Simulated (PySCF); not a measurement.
# RuCl₆−: ligand-field states

What do calculations give for the ligand-field states of RuCl₆−?

Programs: PySCF 2.14.0, with routines of our own; each step states its level. All values are computed. Atoms count from 0.

## (1) The system as given

7 atoms, charge -1, states of the metal's open shell are computed; geometry from: model geometry, bond lengths from ionic radii.

## (2) Ligand-field states: state-averaged CASSCF in water

The job: settings as JSON, then the geometry in Å.

```
{"job": {"kind": "lf", "basis": {"metal": "x2c-TZVPall", "ligand": "x2c-SVPall"}, "nevpt": true, "solvent": "water"}, "charge": -1, "metal": "Ru", "open_shell": "d3"}
Ru     0.000000     0.000000     0.000000
Cl     0.000000     0.000000     2.275000
Cl     0.000000     0.000000    -2.275000
Cl     2.275000     0.000000     0.000000
Cl    -2.275000     0.000000     0.000000
Cl     0.000000     2.275000     0.000000
Cl    -0.000000    -2.275000     0.000000
```

Level: state-averaged CASSCF of the metal d shell, SC-NEVPT2 on the averaged canonical orbitals, state-interaction spin-orbit coupling.

Started as:

```bash
$ OMP_NUM_THREADS=1 python lf_run.py task.json out
```

The driver reads the jobs from task.json and runs them one after another.

The program printed:

```text
basis functions 171, electrons 147, active (3e, 5o)
stage 1: DIIS on the effective Fock matrix, level shift 0.30
cycle   1  E = -7289.4161224927  dE = -7.289e+03  max|g| = 1.516e+00
cycle   2  E = -7290.7228801931  dE = -1.307e+00  max|g| = 6.845e-01
cycle   3  E = -7290.0700339238  dE =  6.528e-01  max|g| = 9.649e-01
cycle   4  E = -7291.5036394873  dE = -1.434e+00  max|g| = 3.510e-01
cycle   5  E = -7290.9259542896  dE =  5.777e-01  max|g| = 3.643e-01
cycle   6  E = -7291.2579627736  dE = -3.320e-01  max|g| = 2.644e-01
cycle   7  E = -7290.8854367082  dE =  3.725e-01  max|g| = 4.499e-01
cycle   8  E = -7291.1839552080  dE = -2.985e-01  max|g| = 3.099e-01
cycle   9  E = -7290.9705202048  dE =  2.134e-01  max|g| = 3.874e-01
cycle  10  E = -7291.0733075565  dE = -1.028e-01  max|g| = 3.716e-01
cycle  11  E = -7290.8924256205  dE =  1.809e-01  max|g| = 4.309e-01
cycle  12  E = -7291.0162710306  dE = -1.238e-01  max|g| = 4.090e-01
cycle  13  E = -7290.8545478620  dE =  1.617e-01  max|g| = 6.628e-01
cycle  14  E = -7290.8036821692  dE =  5.087e-02  max|g| = 6.921e-01
cycle  15  E = -7290.9520866184  dE = -1.484e-01  max|g| = 5.588e-01
stage 2: quasi-Newton rotations from the point of smallest gradient
cycle  17  E = -7291.7105112734  dE = -4.525e-01  max|g| = 4.388e-01
cycle  18  E = -7292.2544752626  dE = -5.440e-01  max|g| = 4.063e-01
cycle  20  E = -7292.3363921919  dE = -8.192e-02  max|g| = 4.318e-01
cycle  21  E = -7292.4994380839  dE = -1.630e-01  max|g| = 1.473e-01
cycle  22  E = -7292.5226939945  dE = -2.326e-02  max|g| = 3.136e-02
cycle  23  E = -7292.5242041008  dE = -1.510e-03  max|g| = 8.717e-03
cycle  24  E = -7292.5243322753  dE = -1.282e-04  max|g| = 1.548e-03
cycle  25  E = -7292.5243412120  dE = -8.937e-06  max|g| = 1.065e-03
cycle  26  E = -7292.5243428614  dE = -1.649e-06  max|g| = 2.212e-04
cycle  27  E = -7292.5243430099  dE = -1.485e-07  max|g| = 7.358e-05
cycle  28  E = -7292.5243430238  dE = -1.390e-08  max|g| = 2.767e-05
cycle  29  E = -7292.5243430245  dE = -7.140e-10  max|g| = 6.893e-06
converged average energy = -7292.5243430245

 mult deg   label        CASSCF/cm-1   NEVPT2/cm-1
   4   1   4A2g                0.0           0.0
   2   2   2Eg             11093.4       10354.8
   2   3   2T1g            12156.1       10660.5
   2   3   2T2g            18804.2       16434.1
   4   3   4T2g            30985.5       34738.4
   4   3   4T1g            37273.1       38451.4
   2   3   2T2g            39527.4       41470.9
   2   1   2A1g            39502.5       42345.7
   2   3   2T1g            41162.2       43201.5
   2   2   2Eg             42888.1       44456.7
   2   3   2T1g            44347.5       44505.1
   2   3   2T2g            48150.9       47169.7
   2   1   2A2g            51125.8       48419.8
   2   2   2Eg             59202.1       54620.3
   4   3   4T1g            64388.4       67338.1
   2   3   2T2g            72465.3       72471.2
   2   3   2T1g            71405.4       72770.2
   2   3   2T1g            76034.4       74449.3
   2   3   2T2g            87408.6       79709.1
   2   2   2Eg            107099.3      100408.0

spin-orbit levels / cm-1
      0.00  x4  4A2g 0.99
  10314.41  x4  2Eg 0.95
  10555.93  x4  2T1g 0.95 2Eg 0.03
  10780.44  x2  2T1g 1.00
  16669.00  x4  2T2g 0.96
  16669.83  x2  2T2g 1.00
  34378.60  x2  4T2g 0.99
  34578.86  x4  4T2g 0.98
  34909.71  x4  4T2g 0.96 4T1g 0.03
  35034.56  x2  4T2g 0.99
  38182.64  x2  4T1g 0.96
  38449.67  x4  4T1g 0.96
  38687.28  x2  4T1g 0.98
  38774.21  x4  4T1g 0.96 4T2g 0.03
  41349.74  x2  2T2g 0.97
  41503.53  x4  2T2g 0.93 2T1g 0.03
  42347.09  x2  2A1g 0.71 2T1g 0.23 2T1g 0.05
  42968.65  x2  2T1g 0.72 2A1g 0.25
  43515.09  x4  2T1g 0.96
  44662.85  x4  2Eg 0.80 2T1g 0.14 2T2g 0.04
```

Wall time 26 s (1 thread of Arm Neoverse V2, shared host); peak memory 0.49 GiB.

Warnings kept with the result: an active orbital is not mainly the metal shell.

An active orbital is only 56 % metal, under the run's own bar for a metal shell, so levels, ζ, ground spin and magnetism of this run may not be those of the metal's shell and are not read here.

## (3) Ligand-field states: state-averaged CASSCF (bond length × 0.92) in water

The job: settings as JSON, then the geometry in Å.

```
{"job": {"kind": "lf", "basis": {"metal": "x2c-TZVPall", "ligand": "x2c-SVPall"}, "nevpt": true, "solvent": "water", "reuse": true}, "charge": -1, "metal": "Ru", "open_shell": "d3"}
Ru     0.000000     0.000000     0.000000
Cl     0.000000     0.000000     2.093000
Cl     0.000000     0.000000    -2.093000
Cl     2.093000     0.000000     0.000000
Cl    -2.093000     0.000000     0.000000
Cl     0.000000     2.093000     0.000000
Cl    -0.000000    -2.093000     0.000000
```

Method: state-averaged CASSCF of the metal d shell, SC-NEVPT2 on the averaged canonical orbitals, state-interaction spin-orbit coupling.

The program printed:

```text
basis functions 171, electrons 147, active (3e, 5o)
start from the orbitals of the previous structure
stage 1: DIIS on the effective Fock matrix, level shift 0.30
cycle   1  E = -7283.6245477518  dE = -7.284e+03  max|g| = 1.559e+01
cycle   2  E = -7290.0532977053  dE = -6.429e+00  max|g| = 1.181e+00
cycle   3  E = -7290.9886692784  dE = -9.354e-01  max|g| = 1.076e+00
cycle   4  E = -7290.9734109470  dE =  1.526e-02  max|g| = 1.836e-01
cycle   5  E = -7291.0154506638  dE = -4.204e-02  max|g| = 5.209e-02
cycle   6  E = -7291.0916870583  dE = -7.624e-02  max|g| = 1.669e-01
cycle   7  E = -7291.4308910019  dE = -3.392e-01  max|g| = 2.846e-01
cycle   8  E = -7291.6234396133  dE = -1.925e-01  max|g| = 5.272e-01
cycle   9  E = -7291.6881595729  dE = -6.472e-02  max|g| = 6.808e-01
cycle  10  E = -7291.7106850819  dE = -2.253e-02  max|g| = 7.204e-01
...
cycle  34  E = -7292.3347468560  dE = -1.293e-03  max|g| = 8.375e-03
cycle  35  E = -7292.3350033052  dE = -2.564e-04  max|g| = 3.476e-03
cycle  36  E = -7292.3350498493  dE = -4.654e-05  max|g| = 1.605e-03
cycle  37  E = -7292.3350644479  dE = -1.460e-05  max|g| = 9.475e-04
cycle  38  E = -7292.3350682731  dE = -3.825e-06  max|g| = 5.774e-04
cycle  39  E = -7292.3350694352  dE = -1.162e-06  max|g| = 1.957e-04
cycle  40  E = -7292.3350695576  dE = -1.225e-07  max|g| = 1.003e-04
cycle  41  E = -7292.3350695894  dE = -3.181e-08  max|g| = 2.729e-05
cycle  42  E = -7292.3350695950  dE = -5.554e-09  max|g| = 2.082e-05
cycle  43  E = -7292.3350695968  dE = -1.845e-09  max|g| = 1.113e-05
cycle  44  E = -7292.3350695972  dE = -3.711e-10  max|g| = 4.772e-06
converged average energy = -7292.3350695972

 mult deg   label        CASSCF/cm-1   NEVPT2/cm-1
   4   1   4A2g                0.0           0.0
   2   2   2Eg             10007.6        8937.9
   2   3   2T1g            11305.9        9377.9
   2   3   2T2g            17522.4       14385.5
   4   3   4T2g            41929.1       42709.0
   4   3   4T1g            48252.4       46298.5
   2   3   2T2g            50077.8       49137.9
   2   1   2A1g            49811.6       49557.6
   2   3   2T1g            51262.8       50400.1
   2   2   2Eg             52996.3       51509.0
   2   3   2T1g            54900.0       51992.9
   2   3   2T2g            57888.5       54089.3
   2   1   2A2g            61386.1       55323.2
   2   2   2Eg             68486.6       60677.8
   4   3   4T1g            85109.0       84795.6
   2   3   2T2g            93059.2       90111.1
   2   3   2T1g            91931.0       90233.1
   2   3   2T1g            96483.7       92080.7
   2   3   2T2g           107768.7       97389.7
   2   2   2Eg            136576.8      130461.2

spin-orbit levels / cm-1
      0.00  x4  4A2g 0.99
   8903.22  x2  2Eg 0.96
   8903.23  x2  2Eg 0.96
   9290.24  x4  2T1g 0.95
   9483.25  x2  2T1g 1.00
  14574.85  x2  2T2g 1.00
  14668.12  x2  2T2g 0.95
  14668.14  x2  2T2g 0.95
  42362.11  x2  4T2g 0.99
  42555.27  x4  4T2g 0.98
  42873.54  x4  4T2g 0.96
  42990.56  x2  4T2g 0.99
  45990.75  x2  4T1g 0.96
  46264.34  x4  4T1g 0.96
  46538.45  x2  4T1g 0.97
  46615.79  x4  4T1g 0.96
  49020.50  x2  2T2g 0.97
  49145.49  x4  2T2g 0.92 2T1g 0.03 2Eg 0.03
  49606.79  x2  2A1g 0.78 2T1g 0.16 2T1g 0.04
  50211.53  x2  2T1g 0.79 2A1g 0.18
  50688.68  x4  2T1g 0.97
  51741.95  x4  2Eg 0.96
```

It took 30 s on 1 thread of Arm Neoverse V2, shared host; peak memory 0.53 GiB.

Warnings kept with the result: an active orbital is not mainly the metal shell.

An active orbital is only 56 % metal, under the run's own bar for a metal shell, so levels, ζ, ground spin and magnetism of this run may not be those of the metal's shell and are not read here.

## (4) Ligand-field states: state-averaged CASSCF (bond length × 0.95) in water

The job: settings as JSON, then the geometry in Å.

```
{"job": {"kind": "lf", "basis": {"metal": "x2c-TZVPall", "ligand": "x2c-SVPall"}, "nevpt": true, "solvent": "water", "reuse": true}, "charge": -1, "metal": "Ru", "open_shell": "d3"}
Ru     0.000000     0.000000     0.000000
Cl     0.000000     0.000000     2.161200
Cl     0.000000     0.000000    -2.161200
Cl     2.161200     0.000000     0.000000
Cl    -2.161200     0.000000     0.000000
Cl     0.000000     2.161200     0.000000
Cl    -0.000000    -2.161200     0.000000
```

Level: state-averaged CASSCF of the metal d shell, SC-NEVPT2 on the averaged canonical orbitals, state-interaction spin-orbit coupling.

The program printed:

```text
basis functions 171, electrons 147, active (3e, 5o)
start from the orbitals of the previous structure
stage 1: DIIS on the effective Fock matrix, level shift 0.30
cycle   1  E = -7290.5310468402  dE = -7.291e+03  max|g| = 7.663e+00
cycle   2  E = -7292.3762272968  dE = -1.845e+00  max|g| = 3.140e-01
cycle   3  E = -7291.1202969714  dE =  1.256e+00  max|g| = 3.395e-01
cycle   4  E = -7292.2614522224  dE = -1.141e+00  max|g| = 4.917e-01
cycle   5  E = -7292.4262988888  dE = -1.648e-01  max|g| = 1.195e-01
cycle   6  E = -7292.4320380233  dE = -5.739e-03  max|g| = 7.981e-02
cycle   7  E = -7292.4348114853  dE = -2.773e-03  max|g| = 4.528e-02
cycle   8  E = -7292.4357225601  dE = -9.111e-04  max|g| = 2.101e-02
cycle   9  E = -7292.4359481540  dE = -2.256e-04  max|g| = 3.729e-03
cycle  10  E = -7292.4359727891  dE = -2.464e-05  max|g| = 4.906e-03
cycle  11  E = -7292.4359883737  dE = -1.558e-05  max|g| = 3.308e-03
cycle  12  E = -7292.4359954254  dE = -7.052e-06  max|g| = 1.735e-03
cycle  13  E = -7292.4359974910  dE = -2.066e-06  max|g| = 7.133e-04
cycle  14  E = -7292.4359978346  dE = -3.436e-07  max|g| = 5.121e-04
cycle  15  E = -7292.4359979577  dE = -1.231e-07  max|g| = 4.096e-04
cycle  16  E = -7292.4359980271  dE = -6.937e-08  max|g| = 3.084e-04
cycle  17  E = -7292.4359980620  dE = -3.495e-08  max|g| = 2.367e-04
cycle  18  E = -7292.4359980807  dE = -1.864e-08  max|g| = 1.871e-04
cycle  19  E = -7292.4359980919  dE = -1.123e-08  max|g| = 1.467e-04
cycle  20  E = -7292.4359980986  dE = -6.718e-09  max|g| = 1.149e-04
cycle  21  E = -7292.4359981029  dE = -4.262e-09  max|g| = 9.033e-05
cycle  22  E = -7292.4359981057  dE = -2.827e-09  max|g| = 5.202e-05
cycle  23  E = -7292.4359981074  dE = -1.677e-09  max|g| = 5.177e-05
cycle  24  E = -7292.4359981084  dE = -9.895e-10  max|g| = 3.849e-05
cycle  25  E = -7292.4359981089  dE = -5.220e-10  max|g| = 2.931e-05
cycle  26  E = -7292.4359981092  dE = -3.001e-10  max|g| = 2.244e-05
cycle  27  E = -7292.4359981093  dE = -1.592e-10  max|g| = 1.743e-05
cycle  28  E = -7292.4359981094  dE = -8.549e-11  max|g| = 1.385e-05
cycle  29  E = -7292.4359981095  dE = -4.820e-11  max|g| = 1.137e-05
cycle  30  E = -7292.4359981095  dE = -2.365e-11  max|g| = 9.437e-06
converged average energy = -7292.4359981095

 mult deg   label        CASSCF/cm-1   NEVPT2/cm-1
   4   1   4A2g                0.0           0.0
   2   2   2Eg             10451.1        9479.6
   2   3   2T1g            11646.4        9869.4
   2   3   2T2g            18056.3       15154.0
   4   3   4T2g            37344.4       39081.7
   4   3   4T1g            43690.6       42728.0
   2   3   2T2g            45717.4       45704.5
   2   1   2A1g            45488.5       46240.5
   2   3   2T1g            47047.2       47114.7
   2   2   2Eg             48763.8       48263.8
   2   3   2T1g            50554.8       48624.1
   2   3   2T2g            53834.7       50927.7
   2   1   2A2g            57133.7       52193.9
   2   2   2Eg             64622.2       57868.3
   4   3   4T1g            76289.2       77166.7
   2   3   2T2g            84349.2       82514.4
   2   3   2T1g            83248.6       82688.3
   2   3   2T1g            87847.4       84520.7
   2   3   2T2g            99220.4       89919.0
   2   2   2Eg            123866.9      118170.5

spin-orbit levels / cm-1
      0.00  x4  4A2g 0.99
   9442.33  x4  2Eg 0.95
   9775.24  x4  2T1g 0.95 2Eg 0.03
   9980.24  x2  2T1g 1.00
  15361.55  x2  2T2g 1.00
  15421.36  x2  2T2g 0.96
  15421.37  x2  2T2g 0.96
  38729.71  x2  4T2g 0.99
  38926.21  x2  4T2g 0.98
  38926.23  x2  4T2g 0.98
  39249.98  x2  4T2g 0.96 4T1g 0.03
  39250.00  x2  4T2g 0.96 4T1g 0.03
  39370.14  x2  4T2g 0.99
  42434.76  x2  4T1g 0.96
  42707.26  x2  4T1g 0.96
  42707.27  x2  4T1g 0.96
  42968.50  x2  4T1g 0.98
  43049.35  x2  4T1g 0.96
  43049.37  x2  4T1g 0.96
  45585.86  x2  2T2g 0.97
  45719.71  x2  2T2g 0.92 2T1g 0.03
  45719.73  x2  2T2g 0.92 2T1g 0.03
  46280.31  x2  2A1g 0.77 2T1g 0.17 2T1g 0.04
  46904.00  x2  2T1g 0.78 2A1g 0.19
  47413.27  x4  2T1g 0.97
  48494.71  x4  2Eg 0.96
```

It took 22 s on 1 thread of Arm Neoverse V2, shared host; peak memory 0.54 GiB.

Warnings kept with the result: an active orbital is not mainly the metal shell.

An active orbital is only 57 % metal, under the run's own bar for a metal shell, so levels, ζ, ground spin and magnetism of this run may not be those of the metal's shell and are not read here.

## (5) Ligand-field states: state-averaged CASSCF (bond length × 0.98) in water

The job: settings as JSON, then the geometry in Å.

```
{"job": {"kind": "lf", "basis": {"metal": "x2c-TZVPall", "ligand": "x2c-SVPall"}, "nevpt": true, "solvent": "water", "reuse": true}, "charge": -1, "metal": "Ru", "open_shell": "d3"}
Ru     0.000000     0.000000     0.000000
Cl     0.000000     0.000000     2.229500
Cl     0.000000     0.000000    -2.229500
Cl     2.229500     0.000000     0.000000
Cl    -2.229500     0.000000     0.000000
Cl     0.000000     2.229500     0.000000
Cl    -0.000000    -2.229500     0.000000
```

Level: state-averaged CASSCF of the metal d shell, SC-NEVPT2 on the averaged canonical orbitals, state-interaction spin-orbit coupling.

The program printed:

```text
basis functions 171, electrons 147, active (3e, 5o)
start from the orbitals of the previous structure
stage 1: DIIS on the effective Fock matrix, level shift 0.30
cycle   1  E = -7291.1596056785  dE = -7.291e+03  max|g| = 5.965e+00
cycle   2  E = -7292.4543511409  dE = -1.295e+00  max|g| = 2.676e-01
cycle   3  E = -7291.3035444253  dE =  1.151e+00  max|g| = 3.561e-01
cycle   4  E = -7291.9976957659  dE = -6.942e-01  max|g| = 5.610e-01
cycle   5  E = -7292.4508231892  dE = -4.531e-01  max|g| = 2.695e-01
cycle   6  E = -7292.4424275088  dE =  8.396e-03  max|g| = 3.046e-01
cycle   7  E = -7292.4104590133  dE =  3.197e-02  max|g| = 3.706e-01
cycle   8  E = -7292.3950620986  dE =  1.540e-02  max|g| = 3.935e-01
cycle   9  E = -7292.4082945586  dE = -1.323e-02  max|g| = 3.700e-01
cycle  10  E = -7292.4113876533  dE = -3.093e-03  max|g| = 3.558e-01
cycle  11  E = -7292.4501748224  dE = -3.879e-02  max|g| = 2.774e-01
cycle  12  E = -7292.4687870345  dE = -1.861e-02  max|g| = 2.187e-01
cycle  13  E = -7292.4710075632  dE = -2.221e-03  max|g| = 1.991e-01
cycle  14  E = -7292.4680314156  dE =  2.976e-03  max|g| = 2.002e-01
cycle  15  E = -7292.4633225180  dE =  4.709e-03  max|g| = 2.117e-01
stage 2: quasi-Newton rotations from the point of smallest gradient
cycle  18  E = -7292.4975924240  dE = -2.658e-02  max|g| = 2.251e-02
cycle  19  E = -7292.4988712842  dE = -1.279e-03  max|g| = 8.237e-03
cycle  20  E = -7292.4989840214  dE = -1.127e-04  max|g| = 3.183e-03
cycle  21  E = -7292.4989868057  dE = -2.784e-06  max|g| = 4.628e-04
cycle  22  E = -7292.4989869920  dE = -1.862e-07  max|g| = 1.526e-04
cycle  23  E = -7292.4989870001  dE = -8.117e-09  max|g| = 2.799e-05
cycle  24  E = -7292.4989870009  dE = -8.431e-10  max|g| = 9.689e-06
converged average energy = -7292.4989870009

 mult deg   label        CASSCF/cm-1   NEVPT2/cm-1
   4   1   4A2g                0.0           0.0
   2   2   2Eg             10846.6       10004.9
   2   3   2T1g            11958.2       10345.9
   2   3   2T2g            18520.7       15912.5
   4   3   4T2g            33350.8       36207.6
   4   3   4T1g            39675.4       39892.1
   2   3   2T2g            41853.8       42922.8
   2   1   2A1g            41726.5       43643.1
   2   3   2T1g            43356.5       44518.3
   2   2   2Eg             45073.4       45722.8
   2   3   2T1g            46686.7       45911.3
   2   3   2T2g            50273.9       48430.1
   2   1   2A2g            53379.1       49694.9
   2   2   2Eg             61224.5       55680.2
   4   3   4T1g            68748.7       70833.6
   2   3   2T2g            76839.4       76090.9
   2   3   2T1g            75766.5       76335.5
   2   3   2T1g            80388.9       78093.1
   2   3   2T2g            91781.8       83444.4
   2   2   2Eg            113155.4      107154.7

spin-orbit levels / cm-1
      0.00  x4  4A2g 0.99
   9965.48  x4  2Eg 0.95
  10245.24  x2  2T1g 0.95 2Eg 0.03
  10245.25  x2  2T1g 0.95 2Eg 0.03
  10462.16  x2  2T1g 1.00
  16137.34  x2  2T2g 1.00
  16161.53  x2  2T2g 0.96
  16161.55  x2  2T2g 0.96
  35851.06  x2  4T2g 0.99
  36050.04  x4  4T2g 0.98
  36378.17  x2  4T2g 0.96 4T1g 0.03
  36378.18  x2  4T2g 0.96 4T1g 0.03
  36501.35  x2  4T2g 0.99
  39614.01  x2  4T1g 0.96
  39883.70  x4  4T1g 0.96
  40130.55  x2  4T1g 0.98
  40215.21  x2  4T1g 0.96
  40215.22  x2  4T1g 0.96
  42802.77  x2  2T2g 0.97
  42948.12  x2  2T2g 0.93 2T1g 0.03
  42948.13  x2  2T2g 0.93 2T1g 0.03
  43664.42  x2  2A1g 0.74 2T1g 0.20 2T1g 0.04
  44291.34  x2  2T1g 0.75 2A1g 0.22
  44825.96  x4  2T1g 0.97
  45946.55  x4  2Eg 0.96
```

Run time: 19 s. Hardware: 1 thread of Arm Neoverse V2, shared host; peak memory 0.54 GiB.

Warnings kept with the result: an active orbital is not mainly the metal shell.

An active orbital is only 57 % metal, under the run's own bar for a metal shell, so levels, ζ, ground spin and magnetism of this run may not be those of the metal's shell and are not read here.

[end of part 1 of 2]
